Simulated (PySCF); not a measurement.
**C2H8ClGeP: core binding energies at several levels of theory**

Aim: compute the core binding energies of C2H8ClGeP (`[PH2][GeH2][CH2]CCl`) at several levels, and see how far they spread and what each costs.

Computed with PySCF 2.14.0, with density-fitted response routines of our own, on a single molecule in the gas phase. Atoms are numbered from 0 throughout.

### 1 Starting geometry

13 atoms, charge 0, multiplicity 1; geometry from: GFN2-xTB. The atoms were then displaced at random by about 0.01 Å, so the start is not that level's minimum.

Bonds of the start (Å): P0–Ge1 2.30, Ge1–C2 2.01, C2–C3 1.49, C3–Cl4 1.78, P0–H5 1.38, P0–H6 1.37, Ge1–H7 1.52, Ge1–H8 1.48, C2–H9 1.08, C2–H10 1.11, C3–H11 1.12, C3–H12 1.07.

### 2 Geometry optimisation at PBE0-D3(BJ)/def2-SVP

The job: settings as JSON, then the geometry in Å.

```
{"job": {"xc": "PBE0", "basis": "def2-SVP", "d3": "d3bj", "grid": 1, "shake": 0.01, "kind": "geom"}, "charge": 0, "multiplicity": 1}
P      1.899800     0.976420    -0.777090
Ge     0.768000    -0.907460    -0.104930
C     -0.973970    -0.389960     0.746320
C     -1.550230     0.751820    -0.019540
Cl    -1.576620     0.326320    -1.751900
H      2.414190     1.221190     0.479800
H      3.009510     0.292200    -1.192980
H      1.561330    -1.727430     0.906770
H      0.525810    -1.849880    -1.224280
H     -1.628190    -1.248140     0.778510
H     -0.807880    -0.081020     1.798710
H     -2.611670     0.944600     0.278110
H     -1.024260     1.674440     0.072190
```

On the command line:

```
$ OMP_NUM_THREADS=1 python probes_run.py task.json out
```

The driver reads the jobs from task.json and runs them one after another.

Output:

```text
step   0  E = -2958.37511827  max force = 0.039407
step   1  E = -2958.38418302  max force = 0.007656
step   2  E = -2958.38482083  max force = 0.001602
step   3  E = -2958.38490688  max force = 0.000736
step   4  E = -2958.38495687  max force = 0.000925
step   5  E = -2958.38498640  max force = 0.000683
step   6  E = -2958.38499954  max force = 0.000551
step   7  E = -2958.38500257  max force = 0.000309
optimisation converged
```

Run time: 77 s. Hardware: 1 thread of Arm Neoverse V1, shared host; peak memory 0.56 GiB.

The steps of the relaxation:

```
step  energy from step 0 (eV)  largest force component (eV/Å)
   0                   0.0000                          2.0264
   1                  -0.2467                          0.3937
   2                  -0.2640                          0.0824
   3                  -0.2664                          0.0378
   4                  -0.2677                          0.0476
   5                  -0.2685                          0.0351
   6                  -0.2689                          0.0283
   7                  -0.2690                          0.0159
```

Close pairs (by a distance rule), those that changed most:

```
  bond  before (Å)  after (Å)  change (Å)
 P0–H6       1.368      1.429      +0.060
Ge1–H8       1.483      1.537      +0.054
 P0–H5       1.380      1.430      +0.050
Ge1–C2       2.007      1.971      -0.036
P0–Ge1       2.298      2.333      +0.034
C3–H12       1.066      1.100      +0.034
 C2–H9       1.080      1.102      +0.022
 C2–C3       1.491      1.513      +0.022
```

The next job starts from the end point, and lists it.

```
                         at the end point                value
  point group (found at 0.08 Å tolerance)                   C1
rotational constants (GHz, main isotopes)  2.653, 1.108, 0.940
                        dipole moment (D)                 2.25
```

### 3 Core holes by ΔSCF: SCAN, X2C

The job: settings as JSON, then the geometry in Å.

```
{"job": {"kind": "xps"}, "charge": 0, "multiplicity": 1}
P      1.971769     1.006320    -0.583995
Ge     0.783407    -0.928314    -0.049253
C     -0.969592    -0.361815     0.650253
C     -1.641942     0.730319    -0.151622
Cl    -1.964288     0.212473    -1.837470
H      2.486084     1.171778     0.739995
H      3.122380     0.286782    -1.031347
H      1.497183    -1.758656     1.039045
H      0.643860    -1.781288    -1.320557
H     -1.621641    -1.247762     0.712742
H     -0.813855    -0.001869     1.681631
H     -2.612972     1.016709     0.276976
H     -1.014425     1.631247    -0.222148
```

Method: delta-SCF UKS SCAN, pcX-2 on the ionised atom, pcseg-1 elsewhere, spin-free X2C.

Output:

```text
ground state, core basis on atom 0 (P), 173 functions
  cycle   1  E = -2978.63141126  |g| = 3.60e-01
  cycle   2  E = -2978.61282023  |g| = 4.30e-01
  cycle   3  E = -2978.66572073  |g| = 6.61e-02
  cycle   4  E = -2978.66681780  |g| = 3.17e-02
  cycle   5  E = -2978.66710279  |g| = 8.85e-03
  cycle   6  E = -2978.66712333  |g| = 2.19e-03
  cycle   7  E = -2978.66712858  |g| = 5.34e-04
  cycle   8  E = -2978.66712622  |g| = 1.67e-04
  E(ground) = -2978.79821198 Eh
hole in P 1s of atom 0
  cycle   1  E = -2898.50612324  |g| = 4.72e+00
  cycle   2  E = -2893.45130743  |g| = 3.02e+00
  cycle   3  E = -2873.64926659  |g| = 3.84e+00
  cycle   4  E = -2899.27086634  |g| = 7.42e-01
  cycle   5  E = -2899.44728109  |g| = 6.21e-01
  cycle   6  E = -2899.65489192  |g| = 1.17e-01
  cycle   7  E = -2899.65939308  |g| = 7.40e-02
  cycle   8  E = -2899.66266351  |g| = 9.27e-03
  cycle   9  E = -2899.66270556  |g| = 3.95e-03
  cycle  10  E = -2899.66271198  |g| = 1.50e-03
  cycle  11  E = -2899.66271312  |g| = 3.84e-04
  E(ion) = -2899.79422579 Eh   <S^2> = 0.7520   hole on atom = 1.000   binding energy = 2149.808 eV
hole in P 2p of atom 0
  cycle   1  E = -2973.24401311  |g| = 1.38e+00
  cycle   2  E = -2970.24219559  |g| = 2.19e+00
  cycle   3  E = -2973.33061081  |g| = 6.23e-01
  cycle   4  E = -2973.63119745  |g| = 1.37e-01
  cycle   5  E = -2973.63772669  |g| = 7.01e-02
  cycle   6  E = -2973.64030997  |g| = 2.31e-02
  cycle   7  E = -2973.64061206  |g| = 7.26e-03
  cycle   8  E = -2973.64063891  |g| = 2.55e-03
  cycle   9  E = -2973.64064172  |g| = 9.73e-04
  cycle  10  E = -2973.64064451  |g| = 4.36e-04
  E(ion) = -2973.78185045 Eh   <S^2> = 0.7535   hole on atom = 1.002   binding energy = 136.502 eV
  2p3/2 = 136.269 eV   2p1/2 = 137.161 eV
ground state, core basis on atom 2 (C), 162 functions
  cycle   1  E = -2978.55485127  |g| = 6.86e-02
  cycle   2  E = -2978.55432130  |g| = 5.40e-02
  cycle   3  E = -2978.55523279  |g| = 2.24e-02
  cycle   4  E = -2978.55541875  |g| = 3.94e-03
  cycle   5  E = -2978.55542472  |g| = 6.36e-04
  cycle   6  E = -2978.55542679  |g| = 1.52e-04
  E(ground) = -2978.71638714 Eh
hole in C 1s of atom 2
  cycle   1  E = -2967.28850139  |g| = 1.51e+00
  cycle   2  E = -2966.30510221  |g| = 1.99e+00
  cycle   3  E = -2967.80279518  |g| = 3.81e-01
  cycle   4  E = -2967.85010112  |g| = 2.06e-01
  cycle   5  E = -2967.87361886  |g| = 6.40e-02
  cycle   6  E = -2967.87544651  |g| = 1.21e-02
  cycle   7  E = -2967.87551544  |g| = 6.14e-03
  cycle   8  E = -2967.87554397  |g| = 2.07e-03
  cycle   9  E = -2967.87554882  |g| = 9.29e-04
  cycle  10  E = -2967.87554903  |g| = 3.94e-04
  E(ion) = -2968.03479130 Eh   <S^2> = 0.7696   hole on atom = 1.000   binding energy = 290.661 eV
ground state, core basis on atom 3 (C), 162 functions
  cycle   1  E = -2978.55608229  |g| = 5.80e-02
  cycle   2  E = -2978.55606147  |g| = 1.94e-02
  cycle   3  E = -2978.55604976  |g| = 2.01e-02
  cycle   4  E = -2978.55615682  |g| = 2.61e-03
  cycle   5  E = -2978.55615857  |g| = 5.39e-04
  cycle   6  E = -2978.55615843  |g| = 1.03e-04
  E(ground) = -2978.71686259 Eh
hole in C 1s of atom 3
  cycle   1  E = -2967.24234617  |g| = 1.51e+00
  cycle   2  E = -2964.63648096  |g| = 2.42e+00
  cycle   3  E = -2967.56919192  |g| = 5.98e-01
  cycle   4  E = -2967.77580607  |g| = 2.76e-01
  cycle   5  E = -2967.81036046  |g| = 1.13e-01
  cycle   6  E = -2967.81700527  |g| = 2.49e-02
  cycle   7  E = -2967.81738892  |g| = 9.83e-03
  cycle   8  E = -2967.81745247  |g| = 4.10e-03
  cycle   9  E = -2967.81746760  |g| = 1.65e-03
  cycle  10  E = -2967.81747221  |g| = 1.06e-03
  cycle  11  E = -2967.81747245  |g| = 4.31e-04
  E(ion) = -2967.97447045 Eh   <S^2> = 0.7775   hole on atom = 1.000   binding energy = 292.315 eV
ground state, core basis on atom 4 (Cl), 173 functions
  cycle   1  E = -2978.73836904  |g| = 4.86e-01
  cycle   2  E = -2978.73850792  |g| = 4.76e-02
  cycle   3  E = -2978.73845360  |g| = 3.67e-02
  cycle   4  E = -2978.73866317  |g| = 8.27e-03
  cycle   5  E = -2978.73867838  |g| = 1.75e-03
  cycle   6  E = -2978.73867994  |g| = 2.89e-04
  E(ground) = -2978.88598540 Eh
hole in Cl 1s of atom 4
  cycle   1  E = -2873.54758920  |g| = 5.47e+00
  cycle   2  E = -2872.76989781  |g| = 2.40e+00
  cycle   3  E = -2858.75981475  |g| = 3.06e+00
  cycle   4  E = -2874.72502870  |g| = 3.29e-01
  cycle   5  E = -2874.71254983  |g| = 3.83e-01
  cycle   6  E = -2874.78910973  |g| = 4.95e-02
  cycle   7  E = -2874.79009415  |g| = 2.33e-02
  cycle   8  E = -2874.79043558  |g| = 7.04e-03
  cycle   9  E = -2874.79046072  |g| = 3.11e-03
  cycle  10  E = -2874.79047293  |g| = 6.28e-04
  cycle  11  E = -2874.79047248  |g| = 2.73e-04
  E(ion) = -2874.94524488 Eh   <S^2> = 0.7524   hole on atom = 1.000   binding energy = 2828.372 eV
hole in Cl 2p of atom 4
  cycle   1  E = -2970.68269778  |g| = 1.70e+00
  cycle   2  E = -2969.41390966  |g| = 1.61e+00
  cycle   3  E = -2970.63874360  |g| = 8.48e-01
  cycle   4  E = -2971.11232497  |g| = 2.23e-01
  cycle   5  E = -2971.13487923  |g| = 1.43e-01
  cycle   6  E = -2971.14559092  |g| = 3.70e-02
  cycle   7  E = -2971.14635010  |g| = 1.33e-02
  cycle   8  E = -2971.14645639  |g| = 2.78e-03
  cycle   9  E = -2971.14646398  |g| = 7.12e-04
  cycle  10  E = -2971.14646430  |g| = 3.31e-04
  E(ion) = -2971.30150325 Eh   <S^2> = 0.7517   hole on atom = 1.001   binding energy = 206.384 eV
  2p3/2 = 205.786 eV   2p1/2 = 207.440 eV
```

Wall time 48 s (1 thread of Arm Neoverse V1, shared host); peak memory 0.55 GiB.

The holes in one table. −ε is the ground-state orbital energy:

```
       hole  stands for                   environment  ΔSCF (eV; 2p as the shell's mean)  −ε (eV)   ⟨S²⟩
  P1s on P0          P0  phosphorus bonded to Ge, 2 H                            2149.81   2092.8  0.752
  P2p on P0          P0  phosphorus bonded to Ge, 2 H                             136.57    125.8  0.753
  C1s on C2          C2          sp3 CH2 bonded to Ge                             290.66    274.2  0.770
  C1s on C3          C3          sp3 CH2 bonded to Cl                             292.32    275.5  0.778
Cl1s on Cl4         Cl4          chlorine bonded to C                            2828.37   2763.3  0.752
Cl2p on Cl4         Cl4          chlorine bonded to C                             206.34    193.2  0.752
```

With the spin-orbit splitting: P0 2p3/2 136.27, 2p1/2 137.16 eV; Cl4 2p3/2 205.79, 2p1/2 207.44 eV. The table gives each 2p level as the mean over the whole 2p shell (two parts 2p3/2, one part 2p1/2), which differs a little from the single hole in the log.

### 4 Core-electron binding energies: B3LYP, X2C

Settings changed since step 3:

```diff
@@ -1,2 +1,2 @@
-{"job": {"kind": "xps"}, "charge": 0, "multiplicity": 1}
+{"job": {"kind": "xps", "xc": "B3LYP"}, "charge": 0, "multiplicity": 1}
 P      1.971769     1.006320    -0.583995
```

Method: delta-SCF UKS B3LYP, pcX-2 on the ionised atom, pcseg-1 elsewhere, spin-free X2C.

Output:

```text
ground state, core basis on atom 0 (P), 173 functions
  cycle   1  E = -2978.72866498  |g| = 3.04e-01
  cycle   2  E = -2978.72426091  |g| = 3.36e-01
  cycle   3  E = -2978.75557090  |g| = 3.62e-02
  cycle   4  E = -2978.75585591  |g| = 1.46e-02
  cycle   5  E = -2978.75590767  |g| = 4.45e-03
  cycle   6  E = -2978.75591594  |g| = 1.37e-03
  cycle   7  E = -2978.75591608  |g| = 3.16e-04
  E(ground) = -2978.75980805 Eh
hole in P 1s of atom 0
  cycle   1  E = -2898.66626898  |g| = 4.76e+00
  cycle   2  E = -2897.20314485  |g| = 2.48e+00
  cycle   3  E = -2895.49758442  |g| = 1.86e+00
  cycle   4  E = -2899.68135052  |g| = 4.84e-01
  cycle   5  E = -2899.72270943  |g| = 4.09e-01
  cycle   6  E = -2899.81376647  |g| = 6.05e-02
  cycle   7  E = -2899.81612935  |g| = 2.92e-02
  cycle   8  E = -2899.81657247  |g| = 9.77e-03
  cycle   9  E = -2899.81662526  |g| = 3.54e-03
  cycle  10  E = -2899.81663129  |g| = 4.16e-04
  E(ion) = -2899.82058101 Eh   <S^2> = 0.7518   hole on atom = 1.000   binding energy = 2148.046 eV
hole in P 2p of atom 0
  cycle   1  E = -2973.35850904  |g| = 1.37e+00
  cycle   2  E = -2973.15729644  |g| = 1.22e+00
  cycle   3  E = -2973.70425476  |g| = 2.41e-01
  cycle   4  E = -2973.74218364  |g| = 8.77e-02
  cycle   5  E = -2973.74622737  |g| = 2.95e-02
  cycle   6  E = -2973.74667777  |g| = 6.19e-03
  cycle   7  E = -2973.74669781  |g| = 1.78e-03
  cycle   8  E = -2973.74670106  |g| = 7.01e-04
  cycle   9  E = -2973.74669872  |g| = 3.26e-04
  E(ion) = -2973.75062934 Eh   <S^2> = 0.7525   hole on atom = 1.002   binding energy = 136.307 eV
  2p3/2 = 136.072 eV   2p1/2 = 136.957 eV
ground state, core basis on atom 2 (C), 162 functions
  cycle   1  E = -2978.66262524  |g| = 4.38e-02
  cycle   2  E = -2978.66256637  |g| = 2.36e-02
  cycle   3  E = -2978.66264428  |g| = 1.70e-02
  cycle   4  E = -2978.66272323  |g| = 2.61e-03
  cycle   5  E = -2978.66272666  |g| = 2.39e-04
  E(ground) = -2978.66624107 Eh
hole in C 1s of atom 2
  cycle   1  E = -2967.40217070  |g| = 1.52e+00
  cycle   2  E = -2966.64534341  |g| = 1.89e+00
  cycle   3  E = -2967.93886519  |g| = 2.98e-01
  cycle   4  E = -2967.97229305  |g| = 1.25e-01
  cycle   5  E = -2967.98057203  |g| = 3.87e-02
  cycle   6  E = -2967.98128424  |g| = 6.22e-03
  cycle   7  E = -2967.98130874  |g| = 1.98e-03
  cycle   8  E = -2967.98130898  |g| = 8.65e-04
  cycle   9  E = -2967.98131247  |g| = 3.37e-04
  E(ion) = -2967.98492842 Eh   <S^2> = 0.7608   hole on atom = 1.000   binding energy = 290.653 eV
ground state, core basis on atom 3 (C), 162 functions
  cycle   1  E = -2978.66280695  |g| = 4.45e-02
  cycle   2  E = -2978.66273813  |g| = 2.61e-02
  cycle   3  E = -2978.66283427  |g| = 1.68e-02
  cycle   4  E = -2978.66289957  |g| = 2.05e-03
  cycle   5  E = -2978.66290119  |g| = 3.24e-04
  E(ground) = -2978.66662562 Eh
hole in C 1s of atom 3
  cycle   1  E = -2967.35321577  |g| = 1.52e+00
  cycle   2  E = -2964.94745986  |g| = 2.36e+00
  cycle   3  E = -2967.70866027  |g| = 5.57e-01
  cycle   4  E = -2967.89510702  |g| = 2.23e-01
  cycle   5  E = -2967.91713210  |g| = 8.12e-02
  cycle   6  E = -2967.92081297  |g| = 1.34e-02
  cycle   7  E = -2967.92092184  |g| = 3.96e-03
  cycle   8  E = -2967.92093335  |g| = 1.85e-03
  cycle   9  E = -2967.92093619  |g| = 8.01e-04
  cycle  10  E = -2967.92093972  |g| = 3.45e-04
  E(ion) = -2967.92462455 Eh   <S^2> = 0.7636   hole on atom = 1.000   binding energy = 292.305 eV
ground state, core basis on atom 4 (Cl), 173 functions
  cycle   1  E = -2978.84685852  |g| = 2.65e-01
  cycle   2  E = -2978.84698744  |g| = 4.48e-02
  cycle   3  E = -2978.84698165  |g| = 3.01e-02
  cycle   4  E = -2978.84711855  |g| = 9.28e-03
  cycle   5  E = -2978.84714325  |g| = 1.71e-03
  cycle   6  E = -2978.84714361  |g| = 1.04e-04
  E(ground) = -2978.85093627 Eh
hole in Cl 1s of atom 4
  cycle   1  E = -2873.74675520  |g| = 5.52e+00
  cycle   2  E = -2873.01118307  |g| = 2.39e+00
  cycle   3  E = -2865.91760655  |g| = 2.55e+00
  cycle   4  E = -2874.93032899  |g| = 3.24e-01
  cycle   5  E = -2874.93903006  |g| = 3.33e-01
  cycle   6  E = -2874.99250598  |g| = 3.43e-02
  cycle   7  E = -2874.99303872  |g| = 1.01e-02
  cycle   8  E = -2874.99310147  |g| = 2.90e-03
  cycle   9  E = -2874.99310752  |g| = 9.24e-04
  cycle  10  E = -2874.99310719  |g| = 2.70e-04
  E(ion) = -2874.99692720 Eh   <S^2> = 0.7512   hole on atom = 1.000   binding energy = 2826.012 eV
hole in Cl 2p of atom 4
  cycle   1  E = -2970.81195419  |g| = 1.66e+00
  cycle   2  E = -2969.60257814  |g| = 1.59e+00
  cycle   3  E = -2970.86344765  |g| = 7.70e-01
  cycle   4  E = -2971.24116730  |g| = 2.08e-01
  cycle   5  E = -2971.26559963  |g| = 1.20e-01
  cycle   6  E = -2971.27288270  |g| = 2.83e-02
  cycle   7  E = -2971.27333519  |g| = 8.87e-03
  cycle   8  E = -2971.27337836  |g| = 2.14e-03
  cycle   9  E = -2971.27338012  |g| = 5.72e-04
  cycle  10  E = -2971.27338248  |g| = 1.59e-04
  E(ion) = -2971.27717741 Eh   <S^2> = 0.7527   hole on atom = 1.001   binding energy = 206.092 eV
  2p3/2 = 205.385 eV   2p1/2 = 207.042 eV
```

Wall time 74 s (1 thread of Arm Neoverse V1, shared host); peak memory 0.77 GiB.

Binding energies by hole, beside the orbital energy of the ground state; the difference holds orbital relaxation and, for a density functional, its self-interaction error:

```
       hole  stands for                   environment  ΔSCF (eV; 2p as the shell's mean)  −ε (eV)   ⟨S²⟩
  P1s on P0          P0  phosphorus bonded to Ge, 2 H                            2148.05   2102.2  0.752
  P2p on P0          P0  phosphorus bonded to Ge, 2 H                             136.37    128.0  0.752
  C1s on C2          C2          sp3 CH2 bonded to Ge                             290.65    277.5  0.761
  C1s on C3          C3          sp3 CH2 bonded to Cl                             292.30    278.9  0.764
Cl1s on Cl4         Cl4          chlorine bonded to C                            2826.01   2771.8  0.751
Cl2p on Cl4         Cl4          chlorine bonded to C                             205.94    196.0  0.753
```

With the spin-orbit splitting: P0 2p3/2 136.07, 2p1/2 136.96 eV; Cl4 2p3/2 205.38, 2p1/2 207.04 eV. The table gives each 2p level as the mean over the whole 2p shell (two parts 2p3/2, one part 2p1/2), which differs a little from the single hole in the log.

[end of part 1 of 4]
